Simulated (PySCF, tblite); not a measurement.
**C5H10BN3: geometry, infrared bands and NMR shifts**

Aim: predict the infrared bands and NMR shifts of C5H10BN3 (`N#CB(N)NC1CCC1`).

Programs: tblite 0.8.0 and PySCF 2.14.0, with density-fitted response routines of our own. Each step states its level of theory. These are calculated values for one molecule in the gas phase, unless marked as measured. Atoms are numbered from 0 throughout.

### Step 1. The starting structure

19 atoms, charge 0, multiplicity 1; geometry from: force field or distance geometry start.

Bonds of the start (Å): N0–C1 1.16, C1–B2 1.54, B2–N3 1.56, B2–N4 1.52, N4–C5 1.44, C5–C6 1.54, C6–C7 1.49, C7–C8 1.53, C8–C5 1.54, N3–H9 1.03, N3–H10 1.07, N4–H11 1.06, C5–H12 1.10, C6–H13 1.11, C6–H14 1.12, C7–H15 1.11, C7–H16 1.12, C8–H17 1.10, C8–H18 1.10.

### Step 2. Geometry optimisation with GFN2-xTB

The job: settings as JSON, then the geometry in Å.

```
{"job": {"kind": "relax", "xc": "GFN2-xTB", "basis": "xTB"}, "charge": 0, "multiplicity": 1}
N     -2.479600    -2.659200     0.054400
C     -2.189300    -1.581300    -0.278400
B     -1.783600    -0.148400    -0.686700
N     -2.927300     0.829100    -1.098900
N     -0.618500     0.573500    -0.038800
C      0.361100    -0.327300     0.499800
C      1.483900     0.526600     1.109600
C      2.261100     0.393500    -0.159800
C      1.404400    -0.826800    -0.509900
H     -2.531800     1.761000    -1.302300
H     -3.472900     0.976800    -0.191500
H     -1.057300     1.071300     0.786100
H     -0.013800    -1.131900     1.153900
H      1.942800     0.083200     2.013600
H      1.195400     1.596300     1.253300
H      3.318200     0.149900     0.065600
H      2.097100     1.224900    -0.894900
H      1.948100    -1.735900    -0.226900
H      1.052200    -0.766200    -1.555400
```

Run with:

```console
OMP_NUM_THREADS=1 python probes_run.py task.json out
```

This one command runs all jobs of the session in turn.

Standard output:

```text
step      E/eV     max force
  0    -699.85014    3.053
  1    -700.27327    5.868
  2    -700.27510    5.587
  3    -700.72591    1.480
  4    -700.84175    1.001
  5    -700.98127    1.434
  6    -701.07936    1.095
  7    -701.19081    0.761
  8    -701.28849    0.934
  9    -701.37623    0.837
 10    -701.45839    0.823
 11    -701.53120    0.834
 12    -701.57631    1.598
 13    -701.66869    1.048
 14    -701.73799    0.627
 15    -701.83307    0.919
 16    -701.88283    0.752
 17    -701.93327    0.687
 18    -701.96341    0.595
 19    -701.98313    0.782
 20    -702.00910    0.718
 21    -702.03170    0.317
 22    -702.03890    0.271
 23    -702.04397    0.261
 24    -702.04797    0.282
 25    -702.05263    0.312
 26    -702.05758    0.324
 27    -702.06282    0.188
 28    -702.06714    0.177
 29    -702.07074    0.157
 30    -702.07390    0.196
 31    -702.07705    0.144
 32    -702.08009    0.118
 33    -702.08224    0.113
 34    -702.08430    0.117
 35    -702.08625    0.115
 36    -702.08803    0.091
 37    -702.08921    0.067
 38    -702.08994    0.074
 39    -702.09054    0.073
 40    -702.09117    0.081
 41    -702.09176    0.076
 42    -702.09224    0.062
 43    -702.09265    0.063
 44    -702.09308    0.049
 45    -702.09361    0.066
 46    -702.09415    0.060
 47    -702.09470    0.064
 48    -702.09529    0.053
 49    -702.09600    0.090
 50    -702.09688    0.117
 51    -702.09792    0.100
 52    -702.09893    0.074
 53    -702.09975    0.066
 54    -702.10038    0.067
 55    -702.10097    0.067
 56    -702.10166    0.070
 57    -702.10259    0.084
 58    -702.10379    0.087
 59    -702.10518    0.110
 60    -702.10664    0.096
 61    -702.10804    0.093
 62    -702.10928    0.078
 63    -702.11043    0.093
 64    -702.11167    0.103
 65    -702.11310    0.116
 66    -702.11459    0.117
 67    -702.11609    0.079
 68    -702.11726    0.099
 69    -702.11833    0.077
 70    -702.11959    0.082
 71    -702.12065    0.075
 72    -702.12154    0.084
 73    -702.12264    0.090
 74    -702.12394    0.087
 75    -702.12532    0.145
 76    -702.12680    0.102
 77    -702.12850    0.100
 78    -702.13093    0.115
 79    -702.13317    0.249
 80    -702.13741    0.199
 81    -702.13902    0.724
 82    -702.14161    0.245
 83    -702.14383    0.475
 84    -702.14651    0.204
 85    -702.14784    0.241
 86    -702.15053    0.145
 87    -702.15300    0.135
 88    -702.15420    0.274
 89    -702.15549    0.122
 90    -702.15701    0.101
 91    -702.15837    0.079
 92    -702.15929    0.070
 93    -702.16082    0.064
 94    -702.16185    0.061
 95    -702.16304    0.073
 96    -702.16425    0.116
 97    -702.16530    0.114
 98    -702.16621    0.071
 99    -702.16707    0.120
100    -702.16836    0.112
101    -702.16911    0.160
102    -702.17006    0.095
103    -702.17058    0.102
104    -702.17093    0.040
105    -702.17119    0.043
106    -702.17140    0.043
107    -702.17156    0.028
108    -702.17168    0.025
109    -702.17180    0.034
110    -702.17192    0.033
111    -702.17202    0.023
112    -702.17210    0.022
113    -702.17216    0.021
114    -702.17225    0.025
115    -702.17235    0.021
116    -702.17244    0.026
117    -702.17253    0.024
118    -702.17262    0.033
119    -702.17273    0.032
120    -702.17287    0.029
121    -702.17302    0.032
122    -702.17314    0.026
123    -702.17322    0.020
124    -702.17330    0.021
125    -702.17339    0.031
126    -702.17350    0.035
127    -702.17362    0.029
128    -702.17373    0.018
129    -702.17381    0.018
130    -702.17386    0.016
131    -702.17391    0.015
132    -702.17395    0.013
133    -702.17399    0.013
134    -702.17402    0.013
135    -702.17403    0.017
136    -702.17405    0.016
137    -702.17406    0.010
138    -702.17407    0.009
```

The steps of the relaxation: (not every step is listed)

```csv
step,energy from step 0 (eV),largest force (eV/Å)
0,0.0000,3.0527
1,-0.4231,5.8684
2,-0.4250,5.5867
3,-0.8758,1.4804
4,-0.9916,1.0010
5,-1.1311,1.4340
6,-1.2292,1.0954
7,-1.3407,0.7611
8,-1.4384,0.9342
20,-2.1590,0.7177
32,-2.2300,0.1181
44,-2.2429,0.0488
56,-2.2515,0.0696
68,-2.2671,0.0988
80,-2.2873,0.1994
92,-2.3092,0.0701
104,-2.3208,0.0398
116,-2.3223,0.0264
128,-2.3236,0.0183
133,-2.3238,0.0130
134,-2.3239,0.0135
135,-2.3239,0.0168
136,-2.3239,0.0155
137,-2.3239,0.0104
138,-2.3239,0.0093
```

Close pairs (by a distance rule), those that changed most:

```csv
bond,before (Å),after (Å),change (Å)
B2–N3,1.560,1.403,-0.157
B2–N4,1.516,1.402,-0.115
N3–H10,1.069,1.003,-0.066
N4–H11,1.059,1.010,-0.049
C6–C7,1.494,1.536,+0.042
C7–H16,1.122,1.088,-0.034
C6–H14,1.117,1.089,-0.028
N3–H9,1.033,1.004,-0.028
```

The end geometry stands in the next job.

### Step 3. Vibrational analysis with GFN2-xTB

The job: settings as JSON, then the geometry in Å.

```
{"job": {"kind": "ir", "xc": "GFN2-xTB", "basis": "xTB"}, "charge": 0, "multiplicity": 1}
N     -2.545371    -2.467106     0.928934
C     -2.334553    -1.446390     0.448166
B     -2.058838    -0.075223    -0.190477
N     -3.145031     0.682057    -0.654262
N     -0.737815     0.382059    -0.290714
C      0.453365    -0.284088     0.142828
C      1.372189     0.481746     1.123160
C      2.578957     0.127500     0.241142
C      1.624172    -0.349578    -0.863287
H     -3.048646     1.585764    -1.081949
H     -4.096888     0.370083    -0.593867
H     -0.551741     1.289034    -0.694370
H      0.177479    -1.269158     0.522310
H      1.392053     0.110897     2.145091
H      1.155307     1.548837     1.138766
H      3.177696    -0.680276     0.654946
H      3.235883     0.954002    -0.021236
H      1.830212    -1.326088    -1.294494
H      1.511767     0.375178    -1.668146
```

Standard output:

```text
mode    cm-1     km/mol
  1      38.4      0.74
  2      67.9      2.81
  3      86.9      1.38
  4     105.9      2.80
  5     201.1      1.29
  6     233.1      3.10
  7     342.5      2.60
  8     382.3      2.18
  9     388.5      2.63
 10     446.2    171.21
 11     483.7     27.30
 12     522.9      3.45
 13     548.3     12.85
 14     621.9    138.73
 15     664.4      0.37
 16     713.9      2.65
 17     802.7      0.34
 18     813.3      0.11
 19     842.8     16.07
 20     940.7     15.60
 21     978.0      1.86
 22    1034.3      0.06
 23    1036.2      3.11
 24    1054.1      6.93
 25    1095.2      0.50
 26    1177.0     23.74
 27    1184.2      0.19
 28    1191.0      9.62
 29    1227.7      1.31
 30    1239.9      1.31
 31    1241.1      2.08
 32    1258.7      0.14
 33    1266.8     49.08
 34    1296.3     71.19
 35    1340.0     49.23
 36    1464.5    450.29
 37    1472.1      1.19
 38    1472.5     11.30
 39    1493.2      1.61
 40    1533.7    180.43
 41    2365.8     44.75
 42    2977.0      9.63
 43    2997.2     16.64
 44    3001.6      5.16
 45    3015.8     49.06
 46    3018.2     46.11
 47    3019.6     74.72
 48    3029.7     71.32
 49    3431.9      9.37
 50    3513.3      5.61
 51    3558.1      2.34
```

The strongest bands and the atoms that carry them (share of the mass-weighted mode):

```csv
cm⁻¹,km/mol,atoms
446,171.2,"H10 68 %, H9 16 %, N3 15 %"
622,138.7,"H11 78 %, N4 17 %"
1296,71.2,"B2 43 %, H11 27 %"
1340,49.2,"H12 35 %, B2 25 %, C5 14 %, H11 11 %"
1464,450.3,"N4 33 %, B2 29 %, H11 14 %"
1534,180.4,"H9 39 %, H10 38 %, N3 16 %"
3020,74.7,"H17 56 %, H13 27 %"
3030,71.3,"H15 64 %, H17 14 %, H13 12 %"
```

### Step 4. Shielding tensors: PBE0/pcSseg-1

The job, as its differences from that of step 3:

```diff
@@ -1,2 +1,2 @@
-{"job": {"kind": "ir", "xc": "GFN2-xTB", "basis": "xTB"}, "charge": 0, "multiplicity": 1}
+{"job": {"kind": "nmr", "xc": "PBE0", "basis": "pcSseg-1"}, "charge": 0, "multiplicity": 1}
 N     -2.545371    -2.467106     0.928934
```

With the program's defaults for keys left out, this is: GIAO PBE0/pcSseg-1 NMR shielding, non-relativistic, gas phase.

Standard output:

```text
coarse grid: 15904 points
cycle   1  E = -385.0933323429  dE =  1.230e+00  |g| = 5.477e-01  |ddm| = 3.906e+00
cycle   2  E = -385.0377031179  dE =  5.563e-02  |g| = 7.714e-01  |ddm| = 9.315e-01
cycle   3  E = -385.1571511670  dE = -1.194e-01  |g| = 2.184e-01  |ddm| = 5.228e-01
cycle   4  E = -385.1669113744  dE = -9.760e-03  |g| = 5.939e-02  |ddm| = 1.511e-01
cycle   5  E = -385.1676417710  dE = -7.304e-04  |g| = 1.389e-02  |ddm| = 4.363e-02
cycle   6  E = -385.1676871155  dE = -4.534e-05  |g| = 2.391e-03  |ddm| = 1.277e-02
cycle   7  E = -385.1676881819  dE = -1.066e-06  |g| = 9.065e-04  |ddm| = 2.151e-03
final grid: 153944 points
cycle   8  E = -385.2149651350  dE = -4.941e-05  |g| = 9.561e-03  |ddm| = 3.576e-02
cycle   9  E = -385.2149555746  dE =  9.560e-06  |g| = 1.167e-02  |ddm| = 1.663e-02
cycle  10  E = -385.2149867358  dE = -3.116e-05  |g| = 1.326e-03  |ddm| = 9.017e-03
cycle  11  E = -385.2149870460  dE = -3.101e-07  |g| = 7.064e-04  |ddm| = 1.132e-03
cycle  12  E = -385.2149871490  dE = -1.030e-07  |g| = 1.401e-04  |ddm| = 4.453e-04
cycle  13  E = -385.2149871531  dE = -4.086e-09  |g| = 3.934e-05  |ddm| = 1.229e-04
cycle  14  E = -385.2149871534  dE = -2.912e-10  |g| = 1.578e-05  |ddm| = 3.935e-05
converged SCF energy = -385.2149871534

GIAO shielding tensors (ppm)
atom      isotropic    diamagn.    paramagn.     s11        s22        s33       span
  0 N      -79.749     339.330    -419.079   -262.012   -254.210    276.974    538.985
  1 C       59.473     262.200    -202.727    -59.897    -52.007    290.323    350.220
  2 B       85.706     194.830    -109.124     48.530     99.996    108.591     60.061
  3 N      197.288     315.063    -117.775    138.191    210.790    242.882    104.692
  4 N      141.636     322.472    -180.836     69.451    168.570    186.886    117.436
  5 C      135.347     242.927    -107.581    111.749    138.351    155.940     44.191
  6 C      151.139     250.149     -99.010    129.310    143.846    180.260     50.950
  7 C      173.893     253.683     -79.791    163.732    174.704    183.241     19.509
  8 C      151.406     250.151     -98.744    129.921    144.233    180.066     50.145
  9 H       29.446      30.652      -1.206     23.281     27.411     37.646     14.365
 10 H       29.059      27.269       1.789     23.023     26.308     37.846     14.823
 11 H       29.063      35.740      -6.677     22.805     31.943     32.441      9.637
 12 H       27.497      33.837      -6.340     23.153     28.153     31.184      8.031
 13 H       29.074      31.275      -2.201     25.833     26.928     34.460      8.628
 14 H       29.999      32.033      -2.034     27.015     29.309     33.673      6.658
 15 H       30.019      30.292      -0.273     26.868     27.159     36.030      9.162
 16 H       30.038      29.594       0.444     26.045     27.084     36.987     10.942
 17 H       29.079      31.098      -2.019     25.855     26.820     34.564      8.709
 18 H       30.017      32.001      -1.984     27.004     29.314     33.734      6.731
```

Wall time 40 s (1 thread of Arm Neoverse V1, shared host); peak memory 0.89 GiB.

The references, computed at this level on geometries of the same kind, shield at (ppm): ¹H TMS 31.72, ¹³C TMS 186.9, ¹⁵N NH3 267.7, ¹¹B BF3·OEt2 100.1. Their shielding less the atom's gives the shift. The references are single molecules in the gas phase, so shifts against H2O, NH3, PH3, H3PO4 or CFCl3 are not on the usual liquid scales and can be off by tens of ppm. Atoms listed in one row are averaged.

```csv
atoms,environment,σ (ppm),δ (ppm),δ scaled to CDCl3
C1,nitrile carbon,59.5,127.5,122.5
C5,sp3 CH bonded to N,135.3,51.6,48.4
"C6, C8",sp3 CH2 in a ring,151.3,35.7,32.9
C7,sp3 CH2 in a ring,173.9,13.0,10.8
H12,hydrogen on an sp3 CH bonded to N,27.50,4.22,4.08
H11,"hydrogen on a nitrogen bonded to C, B",29.06,2.65,–
"H13, H17",hydrogen on an sp3 CH2 in a ring,29.08,2.64,2.59
"H9, H10",hydrogen on a nitrogen bonded to B,29.25,2.46,–
"H14, H18",hydrogen on an sp3 CH2 in a ring,30.01,1.71,1.72
H15,hydrogen on an sp3 CH2 in a ring,30.02,1.70,1.71
H16,hydrogen on an sp3 CH2 in a ring,30.04,1.68,1.69
N0,nitrile nitrogen,-79.7,347.5,–
N4,"nitrogen bonded to C, B, H",141.6,126.1,–
N3,"nitrogen bonded to B, 2 H",197.3,70.4,–
B2,"boron bonded to C, 2 N",85.7,14.4,–
```

The scaled column applies a straight-line fit of computed shieldings to shifts measured in CDCl3 (root-mean-square error 0.16 ppm for H, 1.9 ppm for C).

Charges from the same density, by scheme (e):

```csv
atoms,Mulliken,IAO,Hirshfeld,ESP fit
N0,-0.24,-0.22,-0.22,-0.44
C1,-0.11,0.03,0.01,0.25
B2,0.53,0.23,0.18,0.51
N3,-0.47,-0.58,-0.25,-0.98
N4,-0.46,-0.40,-0.18,-0.93
C5,-0.15,0.00,0.03,0.46
"C6, C8",-0.13,-0.28,-0.08,-0.19
C7,-0.25,-0.27,-0.07,-0.13
```

Mayer bond orders: N0–C1 2.94, C1–B2 0.86, B2–N3 1.26, B2–N4 1.22, N4–C5 0.95, C5–C6 1.00, C6–C7 1.05, C7–C8 1.05, C8–C5 1.00.

Ring of atoms C5, C6, C7, C8: NICS(0) -0.5, NICS(1) -0.7, NICS(1)zz 3.2 ppm (means of both faces).

### Step 5. What came out

| quantity | value |
| --- | --- |
| strongest single infrared mode (GFN2-xTB) | 1464 cm⁻¹, 450 km/mol |
| zero-point energy (GFN2-xTB) | 97.5 kcal/mol |
| ¹³C shifts against TMS (PBE0/pcSseg-1, means over atoms taken as alike) | 127.5, 51.6, 35.7, 13.0 ppm |
| ¹H shifts against TMS (PBE0/pcSseg-1, means over atoms taken as alike) | 4.22, 2.65, 2.64, 2.46, 1.71, 1.70, 1.68 ppm |
| ¹⁵N shifts against NH3 (PBE0/pcSseg-1) | 347.5, 126.1, 70.4 ppm |
| ¹¹B shifts against BF3·OEt2 (PBE0/pcSseg-1) | 14.4 ppm |

What this shows: Relaxing lowered the energy by 2.324 eV in 138 steps; the close pair that moved most is B2–N3, from 1.560 to 1.403 Å. No mode is imaginary among the 51: a minimum at this level. The strongest single mode, at 1464 cm⁻¹, is carried by N4, B2, H11. GFN2-xTB is a fitted tight-binding method: band positions and strengths are rough. Its intensities can rank the bands wrongly. At PBE0/pcSseg-1: The widest tensor belongs to N0: span 539 ppm, with a paramagnetic part of -419 ppm.
